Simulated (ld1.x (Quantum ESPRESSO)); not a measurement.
# A PAW potential for ytterbium, from input to tests

Aim: build the potential from the settings below, then test how well it stands in for the atom: other configurations, scattering, ghost states and the plane-wave cutoff that it needs.

Program: ld1.x (Quantum ESPRESSO) 7.5. Reference atom: LDA (PW92), scalar-relativistic, spherical and spin-unpolarised. All values are calculated.

## Step 1: Starting point

Typed settings, in words:

* element: ytterbium (Yb, Z = 70)
* type: PAW
* frozen core: [Kr] 4d10
* valence charge: 24
* reference configuration: 4f14 5s2 5p6 5d0 6s2 6p0
* partial waves: 5s (bound): rcut 1.55, rcutus 1.65 bohr; 6s (bound): rcut 1.55, rcutus 1.65 bohr; 5p (bound): rcut 2.15, rcutus 2.75 bohr; 6p (bound, empty): rcut 2.15, rcutus 2.75 bohr; 5d (bound, empty): rcut 2.20, rcutus 2.45 bohr; 5d channel at 0.35 Ry: rcut 2.20, rcutus 2.45 bohr; 4f (bound): rcut 0.85, rcutus 1.05 bohr; 4f channel at 2.65 Ry: rcut 0.85, rcutus 1.05 bohr
* local potential: all-electron potential smoothed inside 1.50 bohr (lloc = -1)
* core correction: not asked for
* augmentation charge: BESSEL, radius 0.65 bohr

The outer shells as boxes (Hund's rule for the drawing; the calculation is spin-unpolarised):

```
[Kr] core
4d [↑↓][↑↓][↑↓][↑↓][↑↓]
4f [↑↓][↑↓][↑↓][↑↓][↑↓][↑↓][↑↓]
5s [↑↓]
5p [↑↓][↑↓][↑↓]
5d [  ][  ][  ][  ][  ]
6s [↑↓]
6p [  ][  ][  ]
```

The nodes and maxima of the atom's own shells, from an earlier all-electron run, set the scale for the radii.

All-electron outer shells of the reference configuration (LDA (PW92), scalar-relativistic, ld1.x):

```json
{"shell": "4p", "level (eV)": "-337.61", "outermost node (bohr)": "0.26", "outermost maximum (bohr)": "0.48"}
{"shell": "4d", "level (eV)": "-177.78", "outermost node (bohr)": "0.24", "outermost maximum (bohr)": "0.49"}
{"shell": "5s", "level (eV)": "-55.10", "outermost node (bohr)": "0.58", "outermost maximum (bohr)": "1.07"}
{"shell": "5p", "level (eV)": "-27.59", "outermost node (bohr)": "0.62", "outermost maximum (bohr)": "1.24"}
{"shell": "6s", "level (eV)": "-4.08", "outermost node (bohr)": "1.46", "outermost maximum (bohr)": "3.20"}
{"shell": "4f", "level (eV)": "-3.24", "outermost node (bohr)": "–", "outermost maximum (bohr)": "0.49"}
{"shell": "6p", "level (eV)": "-1.16", "outermost node (bohr)": "1.81", "outermost maximum (bohr)": "4.66"}
{"shell": "5d", "level (eV)": "-0.83", "outermost node (bohr)": "0.70", "outermost maximum (bohr)": "2.12"}
```

## Step 2: Generating the potential

Contents of Yb.in:

```
 &input
   title='Yb', zed=70., rel=1, dft='PW', iswitch=3,
   config='[Xe] 4f14 5d0 6s2 6p0',
   nld=4, rlderiv=3.00, eminld=-6.0, emaxld=5.0, deld=0.02
 /
 &inputp
   pseudotype=3, lpaw=.true., tm=.true., lloc=-1, rcloc=1.50,
   nlcc=.false.,
   which_augfun='BESSEL', rmatch_augfun=0.65,
   file_pseudopw='Yb.UPF', file_wfcaegen='ae.wfc', file_wfcncgen='nc.wfc', file_beta='beta', file_chi='chi', file_wfcusgen='us.wfc'
 /
8
5S  1  0   2.00   0.00  1.55  1.65  0.0
6S  2  0   2.00   0.00  1.55  1.65  0.0
5P  2  1   6.00   0.00  2.15  2.75  0.0
6P  3  1   0.00   0.00  2.15  2.75  0.0
5D  3  2   0.00   0.00  2.20  2.45  0.0
5D  3  2   0.00   0.35  2.20  2.45  0.0
4F  4  3  14.00   0.00  0.85  1.05  0.0
4F  4  3   0.00   2.65  0.85  1.05  0.0
 &test
   configts(1)='4f14 5s2 5p6 5d0 6s2 6p0'
 /
```

Run with:

```bash
$ ld1.x < Yb.in > Yb.out
```

Output in Yb.out (without the banner and most projector matrices):

```text
     Program LD1 v.7.5
     --------------------------- All-electron run ----------------------------

     Yb
     scalar relativistic calculation

     atomic number is 70.00
     dft =PW   lsd =0 sic =0 latt =0  beta=0.20 tr2=1.0E-14
     Exchange-correlation= PW
                           (   1   4   0   0   0   0   0)
     mesh =1269 r(mesh) =  99.63413 a.u. xmin = -7.00 dx = 0.01250
     1 Ry =  13.60569312 eV, c = 137.03599908

     n l     nl                  e(Ry)          e(Ha)          e(eV)
     1 0     1S 1( 2.00)     -4497.5236     -2248.7618    -61191.9253
     2 0     2S 1( 2.00)      -762.0749      -381.0374    -10368.5572
     2 1     2P 1( 6.00)      -671.8919      -335.9460     -9141.5555
     3 0     3S 1( 2.00)      -171.7298       -85.8649     -2336.5028
     3 1     3P 1( 6.00)      -144.5492       -72.2746     -1966.6917
     4 0     4S 1( 2.00)       -33.7396       -16.8698      -459.0508
     4 1     4P 1( 6.00)       -24.8136       -12.4068      -337.6056
     3 2     3D 1(10.00)      -111.4019       -55.7009     -1515.6996
     5 0     5S 1( 2.00)        -4.0499        -2.0250       -55.1017
     5 1     5P 1( 6.00)        -2.0275        -1.0137       -27.5850
     4 2     4D 1(10.00)       -13.0666        -6.5333      -177.7806
     4 3     4F 1(14.00)        -0.2383        -0.1192        -3.2424
     5 2     5D 1( 0.00)        -0.0607        -0.0304        -0.8263
     6 0     6S 1( 2.00)        -0.2998        -0.1499        -4.0786
     6 1     6P 1( 0.00)        -0.0849        -0.0424        -1.1551

     final scf error:  6.4E-15 reached in  34 iterations

     Etot =  -28102.347740 Ry,  -14051.173870 Ha, -382351.919382 eV

     Ekin =   30621.671513 Ry,   15310.835757 Ha,  416629.065524 eV
     Encl =  -69197.461591 Ry,  -34598.730795 Ha, -941479.427292 eV
     Eh   =   11041.732869 Ry,    5520.866435 Ha,  150230.428963 eV
     Exc  =    -568.290531 Ry,    -284.145266 Ha,   -7731.986576 eV

     normalization and overlap integrals

     s(1S/1S) =  1.000000  <r> =   0.0197  <r2> =    0.0005  r(max) =   0.0125
     s(2S/2S) =  1.000000  <r> =   0.0834  <r2> =    0.0082  r(max) =   0.0708
     s(2P/2P) =  1.000000  <r> =   0.0742  <r2> =    0.0067  r(max) =   0.0572
     s(3S/3S) =  1.000000  <r> =   0.2169  <r2> =    0.0538  r(max) =   0.1997
     s(3P/3P) =  1.000000  <r> =   0.2164  <r2> =    0.0543  r(max) =   0.1972
     s(4S/4S) =  1.000000  <r> =   0.4881  <r2> =    0.2691  r(max) =   0.4557
     s(4P/4P) =  1.000000  <r> =   0.5185  <r2> =    0.3061  r(max) =   0.4790
     s(3D/3D) =  1.000000  <r> =   0.1962  <r2> =    0.0451  r(max) =   0.1595
     s(5S/5S) =  1.000000  <r> =   1.2076  <r2> =    1.6459  r(max) =   1.0661
     s(5P/5P) =  1.000000  <r> =   1.4523  <r2> =    2.4136  r(max) =   1.2386
     s(4D/4D) =  1.000000  <r> =   0.5603  <r2> =    0.3648  r(max) =   0.4912
     s(4F/4F) =  1.000001  <r> =   0.7910  <r2> =    0.8855  r(max) =   0.4851
     s(5D/5D) =  1.000000  <r> =   3.7019  <r2> =   18.1484  r(max) =   2.1202
     s(6S/6S) =  1.000000  <r> =   3.8712  <r2> =   17.1430  r(max) =   3.2027
     s(6P/6P) =  1.000000  <r> =   5.7226  <r2> =   37.9885  r(max) =   4.6600

     ------------------------ End of All-electron run ------------------------

     --------------------- Generating PAW atomic setup --------------------

      Generating local potential from pseudized AE potential:
      Matching radius rcloc =   1.5000

      Local pseudo, rcloc= 1.494 Estimated cut-off energy=    11.20 Ry

      Computing core charge for PAW:

       r > 0.60 : true rho core
       r < 0.60 : rho core = a sin(br)/r    a=  92.08  b=   4.15

      Integrated core pseudo-charge :  19.94
      Wfc-us  5S rcutus= 1.651  Estimated cut-off energy=    19.26 Ry
      Wfc-us  6S rcutus= 1.651  Estimated cut-off energy=    35.64 Ry
      Wfc-us  5P rcutus= 2.722  Estimated cut-off energy=    11.78 Ry
      Wfc-us  6P rcutus= 2.722  Estimated cut-off energy=    22.16 Ry
      Wfc-us  5D rcutus= 2.463  Estimated cut-off energy=    18.40 Ry
      Wfc-us  5D rcutus= 2.463  Estimated cut-off energy=    19.62 Ry
      Wfc-us  4F rcutus= 1.053  Estimated cut-off energy=   142.57 Ry
      Wfc-us  4F rcutus= 1.053  Estimated cut-off energy=   211.60 Ry

     Required augmentation: BESSEL   radius:    0.650000
     Suggested rho cutoff for augmentation: 360.62 Ry

     Estimated PAW energy = -994.300893 Ryd

     The PAW screened D coefficients
    12.30343     3.59642     0.00000     0.00000     0.00000     0.00000
     0.00000     0.00000
     3.59642     1.06106     0.00000     0.00000     0.00000     0.00000
     0.00000     0.00000
     0.00000     0.00000    -0.57736     1.06332     0.00000     0.00000
     0.00000     0.00000
     0.00000     0.00000     1.06332     0.91680     0.00000     0.00000
     0.00000     0.00000
     0.00000     0.00000     0.00000     0.00000     0.07204     0.07532
     0.00000     0.00000
     0.00000     0.00000     0.00000     0.00000     0.07532     0.08045
     0.00000     0.00000
     0.00000     0.00000     0.00000     0.00000     0.00000     0.00000
    -5.71023    -3.38358
     0.00000     0.00000     0.00000     0.00000     0.00000     0.00000
    -3.38358    -2.48822

     The PAW descreened D coefficients (US)
   -13.09909    -3.75262     0.00000     0.00000     0.00000     0.00000
     0.00000     0.00000
    -3.75262    -1.11649     0.00000     0.00000     0.00000     0.00000
     0.00000     0.00000
     0.00000     0.00000    23.54223    -7.59127     0.00000     0.00000
     0.00000     0.00000
     0.00000     0.00000    -7.59127    -9.77485     0.00000     0.00000
     0.00000     0.00000
     0.00000     0.00000     0.00000     0.00000     1.39155     1.50580
     0.00000     0.00000
     0.00000     0.00000     0.00000     0.00000     1.50580     1.60622
     0.00000     0.00000
     0.00000     0.00000     0.00000     0.00000     0.00000     0.00000
    12.34003     7.06525
     0.00000     0.00000     0.00000     0.00000     0.00000     0.00000
     7.06525     3.84771

     ------------------- End of pseudopotential generation -------------------

     [... the all-electron block is printed once more ...]


     Computing logarithmic derivative in   2.99000
     Computing logarithmic derivative in   2.99000
     Computing the partial wave expansion
     R is outside the sphere for l=    0 j= 0.00
     R is outside the sphere for l=    0 j= 0.00
     R is outside the sphere for l=    1 j= 0.00
     R is outside the sphere for l=    1 j= 0.00
     R is outside the sphere for l=    2 j= 0.00
     R is outside the sphere for l=    2 j= 0.00
     R is outside the sphere for l=    3 j= 0.00
     R is outside the sphere for l=    3 j= 0.00

     ---------------------- Testing the pseudopotential ----------------------

     Yb
     scalar relativistic calculation

     atomic number is 70.00   valence charge is 24.00
     dft = SLA  PW   NOGX NOGC   lsd =0 sic =0 latt =0  beta=0.20 tr2=1.0E-14
     mesh =1269 r(mesh) =  99.63413 xmin = -7.00 dx = 0.01250

     n l     nl             e AE (Ry)        e PS (Ry)    De AE-PS (Ry)
     4 3     4F   1(14.00)       -0.23831       -0.23867        0.00035
     1 0     5S   1( 2.00)       -4.04990       -4.05018        0.00027
     2 1     5P   1( 6.00)       -2.02746       -2.02771        0.00025
     3 2     5D   1( 0.00)       -0.06073       -0.06085        0.00011
     2 0     6S   1( 2.00)       -0.29977       -0.29985        0.00008
     3 1     6P   1( 0.00)       -0.08490       -0.08496        0.00006

     eps = 7.5E-15  iter = 17

     Etot =  -28102.347740 Ry,  -14051.173870 Ha, -382351.919382 eV
     Etotps =  -994.300828 Ry,    -497.150414 Ha,  -13528.151938 eV

     Ekin =     894.540252 Ry,     447.270126 Ha,   12170.840158 eV
     Encl =   -1800.570785 Ry,    -900.285393 Ha,  -24498.013548 eV
     Ehrt =     480.019564 Ry,     240.009782 Ha,    6530.998877 eV
     Ecxc =    -568.289859 Ry,    -284.144929 Ha,   -7731.977425 eV

     ---------------------- End of pseudopotential test ----------------------
```

It took 2.7 s on 1 thread, shared host. This counts the later configuration tests of the new file too.

All-electron and pseudo partial waves u(r) = r·R(r), from the program's wave files:

| r (bohr) | 6s AE | 6s PS |
| --- | --- | --- |
| 0.138 | -0.0931 | -0.1214 |
| 0.275 | 0.0570 | -0.2281 |
| 0.413 | 0.1481 | -0.3103 |
| 0.550 | 0.0196 | -0.3592 |
| 0.688 | -0.1383 | -0.3729 |
| 0.825 | -0.2323 | -0.3531 |
| 0.963 | -0.2534 | -0.3047 |
| 1.100 | -0.2184 | -0.2354 |
| 1.238 | -0.1481 | -0.1515 |
| 1.375 | -0.0606 | -0.0605 |
| 1.513 | 0.0334 | 0.0335 |
| 1.650 | 0.1246 | 0.1246 |
| 1.788 | 0.2098 | 0.2098 |
| 1.925 | 0.2854 | 0.2854 |
| 2.062 | 0.3511 | 0.3511 |
| 2.200 | 0.4069 | 0.4069 |
| 2.338 | 0.4529 | 0.4529 |
| 2.475 | 0.4895 | 0.4895 |
| 2.613 | 0.5182 | 0.5182 |
| 2.750 | 0.5392 | 0.5392 |
| 2.888 | 0.5539 | 0.5539 |
| 3.025 | 0.5628 | 0.5628 |
| 3.162 | 0.5669 | 0.5669 |
| 3.300 | 0.5666 | 0.5666 |
| 3.438 | 0.5626 | 0.5626 |
| 3.575 | 0.5557 | 0.5557 |

## Step 3: Configuration tests

Contents of Yb.test.in:

```
 &input
   title='Yb', zed=70., rel=1, dft='PW', iswitch=2,
   config='[Xe] 4f14 5d0 6s2 6p0'
 /
 &test
   file_pseudo='Yb.UPF', nconf=10,
   configts(1)='4f14 5s2 5p6 5d0 6s2 6p0',
   configts(2)='4f14 5s2 5p6 5d0 6s1 6p0',
   configts(3)='4f14 5s2 5p6 5d0 6s0 6p0',
   configts(4)='4f13 5s2 5p6 5d0 6s0 6p0',
   configts(5)='4f14 5s2 5p6 5d1 6s0 6p0',
   configts(6)='4f14 5s2 5p6 5d0 6s1.5 6p0',
   configts(7)='4f14 5s2 5p6 5d0 6s0 6p1',
   configts(8)='4f13 5s2 5p6 5d1 6s1 6p0',
   configts(9)='4f14 5s2 5p6 5d0 6s1 6p0', lsdts(9)=1,
   configts(10)='4f13 5s2 5p6 5d0 6s0 6p0', lsdts(10)=1
 /
```

Run with:

```bash
$ ld1.x < Yb.test.in > Yb.test.out
```

Yb.test.out, the pseudopotential blocks:

```text
     ---------------------- Testing the pseudopotential ----------------------

     Yb
     scalar relativistic calculation

     atomic number is 70.00   valence charge is 24.00
     dft =SLA  PW   NOGX NOGC   lsd =0 sic =0 latt =0  beta=0.20 tr2=1.0E-14
     mesh =1269 r(mesh) =  99.63413 xmin = -7.00 dx = 0.01250

     n l     nl             e AE (Ry)        e PS (Ry)    De AE-PS (Ry)
     4 3     4F   1(14.00)       -0.23831       -0.23867        0.00035
     1 0     5S   1( 2.00)       -4.04990       -4.05018        0.00027
     2 1     5P   1( 6.00)       -2.02746       -2.02771        0.00025
     3 2     5D   1( 0.00)       -0.06073       -0.06085        0.00011
     2 0     6S   1( 2.00)       -0.29977       -0.29985        0.00008
     3 1     6P   1( 0.00)       -0.08490       -0.08496        0.00006

     eps = 3.3E-15  iter = 18

     Etot =  -28102.347740 Ry,  -14051.173870 Ha, -382351.919381 eV
     Etotps =  -994.300827 Ry,    -497.150414 Ha,  -13528.151926 eV

     Ekin =     894.540252 Ry,     447.270126 Ha,   12170.840160 eV
     Encl =   -1800.570784 Ry,    -900.285392 Ha,  -24498.013533 eV
     Ehrt =     480.019563 Ry,     240.009782 Ha,    6530.998871 eV
     Ecxc =    -568.289859 Ry,    -284.144929 Ha,   -7731.977424 eV

     ---------------------- End of pseudopotential test ----------------------

     ---------------------- Testing the pseudopotential ----------------------

     Yb
     scalar relativistic calculation

     atomic number is 70.00   valence charge is 24.00
     dft =SLA  PW   NOGX NOGC   lsd =0 sic =0 latt =0  beta=0.20 tr2=1.0E-14
     mesh =1269 r(mesh) =  99.63413 xmin = -7.00 dx = 0.01250

     n l     nl             e AE (Ry)        e PS (Ry)    De AE-PS (Ry)
     4 3     4F   1(14.00)       -0.73924       -0.73785       -0.00139
     1 0     5S   1( 2.00)       -4.55673       -4.55518       -0.00155
     2 1     5P   1( 6.00)       -2.53283       -2.53270       -0.00013
     3 2     5D   1( 0.00)       -0.49566       -0.49571        0.00005
     2 0     6S   1( 1.00)       -0.70215       -0.70208       -0.00007
     3 1     6P   1( 0.00)       -0.41670       -0.41720        0.00050

     eps = 1.1E-15  iter = 20

     Etot =  -28101.851297 Ry,  -14050.925649 Ha, -382345.164940 eV
     Etotps =  -993.804186 Ry,    -496.902093 Ha,  -13521.394780 eV
     dEtot_ae =       0.496442 Ry
     dEtot_ps =       0.496641 Ry,   Delta E=      -0.000199 Ry

     Ekin =     894.449668 Ry,     447.224834 Ha,   12169.607693 eV
     Encl =   -1788.559966 Ry,    -894.279983 Ha,  -24334.598035 eV
     Ehrt =     468.293324 Ry,     234.146662 Ha,    6371.455256 eV
     Ecxc =    -567.987211 Ry,    -283.993606 Ha,   -7727.859695 eV

     ---------------------- End of pseudopotential test ----------------------

     ---------------------- Testing the pseudopotential ----------------------

     Yb
     scalar relativistic calculation

     atomic number is 70.00   valence charge is 24.00
     dft =SLA  PW   NOGX NOGC   lsd =0 sic =0 latt =0  beta=0.20 tr2=1.0E-14
     mesh =1269 r(mesh) =  99.63413 xmin = -7.00 dx = 0.01250

     n l     nl             e AE (Ry)        e PS (Ry)    De AE-PS (Ry)
     4 3     4F   1(14.00)       -1.32008       -1.31857       -0.00150
     1 0     5S   1( 2.00)       -5.14596       -5.14207       -0.00389
     2 1     5P   1( 6.00)       -3.11793       -3.11910        0.00117
     3 2     5D   1( 0.00)       -0.99723       -0.99761        0.00038
     2 0     6S   1( 0.00)       -1.12146       -1.12106       -0.00040
     3 1     6P   1( 0.00)       -0.75650       -0.76185        0.00535  !

     eps = 1.8E-15  iter = 28

     Etot =  -28100.935796 Ry,  -14050.467898 Ha, -382332.708906 eV
     Etotps =  -992.888532 Ry,    -496.444266 Ha,  -13508.936676 eV
     dEtot_ae =       1.411944 Ry
     dEtot_ps =       1.412295 Ry,   Delta E=      -0.000351 Ry

     Ekin =     893.938710 Ry,     446.969355 Ha,   12162.655763 eV
     Encl =   -1774.302813 Ry,    -887.151406 Ha,  -24140.619578 eV
     Ehrt =     455.153074 Ry,     227.576537 Ha,    6192.673051 eV
     Ecxc =    -567.677504 Ry,    -283.838752 Ha,   -7723.645912 eV

     ---------------------- End of pseudopotential test ----------------------
```

7 tests gave no usable energy difference (4f13 5s2 5p6 5d0 6s0 6p0; 4f14 5s2 5p6 5d1 6s0 6p0; 4f14 5s2 5p6 5d0 6s1.5 6p0; 4f14 5s2 5p6 5d0 6s0 6p1; others); the test run stopped with "negative rho".

The tests as a table, with energies relative to 4f14 5s2 5p6 5d0 6s2 6p0. The frozen-core shift comes from a second all-electron run, not shown, with the core orbitals held at their reference shape; it is that run's ΔE less the relaxed one.

| valence configuration | charge | ΔE all-electron (eV) | error AE − PS (meV) | frozen-core shift (meV) |
| --- | --- | --- | --- | --- |
| 4f14 5s2 5p6 5d0 6s1 6p0 | +1 | 6.754 | -2.7 | +3.9 |
| 4f14 5s2 5p6 5d0 6s0 6p0 | +2 | 19.210 | -4.8 | +10 |

## Step 4: Does it scatter like the atom?

Taken from the files of the generation run. The phase is arctan(r·u′/u) with u = r·R, unwrapped, with energies in Ry. A pole is an energy at which the radial function vanishes at the test radius. The pseudo phase is shifted by a multiple of π to meet the all-electron one at the reference energy. Levels narrower than the energy grid can be missing from the poles. Left out: p, where the overlap operator is not positive , so their phases aren't trusted. The last column is the largest difference on the grid between −1 and +1 Ry.

| channel | radius (bohr) | reference (Ry) | poles AE | poles PS | window around the reference with phases within 0.05 rad (Ry) | largest difference near zero (rad) |
| --- | --- | --- | --- | --- | --- | --- |
| s | 2.99 | -0.30 | -4.03, 1.88 | -4.03, 1.87 | below 4.0 | 0.001 |
| d | 2.99 | -0.06 | 0.67 | 0.67, 4.88 | below 2.4 | 0.001 |
| f | 2.99 | -0.24 | -0.22, 3.45 | -0.22, 3.45 | the whole range | 0.003 |

Phases (rad) along the scan:

| E (Ry) | f AE | f PS | d AE | d PS |
| --- | --- | --- | --- | --- |
| -6.00 | 1.442 | 1.442 | 1.433 | 1.433 |
| -5.48 | 1.437 | 1.437 | 1.427 | 1.427 |
| -4.96 | 1.431 | 1.431 | 1.419 | 1.419 |
| -4.44 | 1.424 | 1.424 | 1.410 | 1.410 |
| -3.92 | 1.416 | 1.416 | 1.400 | 1.400 |
| -3.40 | 1.406 | 1.406 | 1.386 | 1.386 |
| -2.88 | 1.395 | 1.395 | 1.369 | 1.369 |
| -2.36 | 1.381 | 1.381 | 1.347 | 1.347 |
| -1.84 | 1.363 | 1.363 | 1.313 | 1.313 |
| -1.32 | 1.339 | 1.339 | 1.257 | 1.257 |
| -0.80 | 1.301 | 1.301 | 1.134 | 1.134 |
| -0.28 | 0.987 | 0.984 | 0.583 | 0.582 |
| 0.24 | -1.924 | -1.924 | -1.269 | -1.270 |
| 0.76 | -2.087 | -2.087 | -1.603 | -1.603 |
| 1.28 | -2.555 | -2.555 | -1.743 | -1.744 |
| 1.80 | -3.838 | -3.838 | -1.897 | -1.901 |
| 2.32 | -4.418 | -4.418 | -2.253 | -2.288 |
| 2.84 | -4.603 | -4.603 | -3.521 | -3.680 |
| 3.36 | -4.699 | -4.699 | -4.302 | -4.371 |
| 3.88 | -4.770 | -4.770 | -4.511 | -4.559 |
| 4.40 | -4.843 | -4.843 | -4.605 | -4.651 |
| 4.92 | -4.952 | -4.951 | -4.661 | -4.717 |

## Step 5: Plane-wave convergence, by spherical Bessel functions

This step uses the generator's waves and projectors in a separate script. Basis: spherical Bessel functions vanishing at 20 bohr, q² up to the cutoff; potential fixed at the reference.

No cutoffs are read. The overlap operator is not positive in p (lowest eigenvalue -0.672), so the test is not defined there. The ghost test is not conclusive.

## Step 6: Results

| quantity | value |
| --- | --- |
| cutoffs | not determined |
| bound ghosts | not determined |
| largest test error (AE − PS) | -4.8 meV, for 4f14 5s2 5p6 5d0 6s0 6p0 (7 tests unsolved) |
| largest phase difference near zero energy, channels read | 0.003 rad |
| lowest eigenvalue of the overlap (Bessel basis) | -0.672 (p) |

The overlap operator is not positive definite in p, so a plane-wave run would break down once the basis is large enough. The worst unpolarised test, 4f14 5s2 5p6 5d0 6s0 6p0, is off by 4.8 meV on 19.2 eV; by total energies transferability rates as very good where solved. The test run broke off, so later configurations gave nothing; the verdict rests on few tests. No cutoffs are read. Ghosts could not be judged. Near zero energy the phases of the channels with partial waves that could be evaluated agree within 0.003 rad.
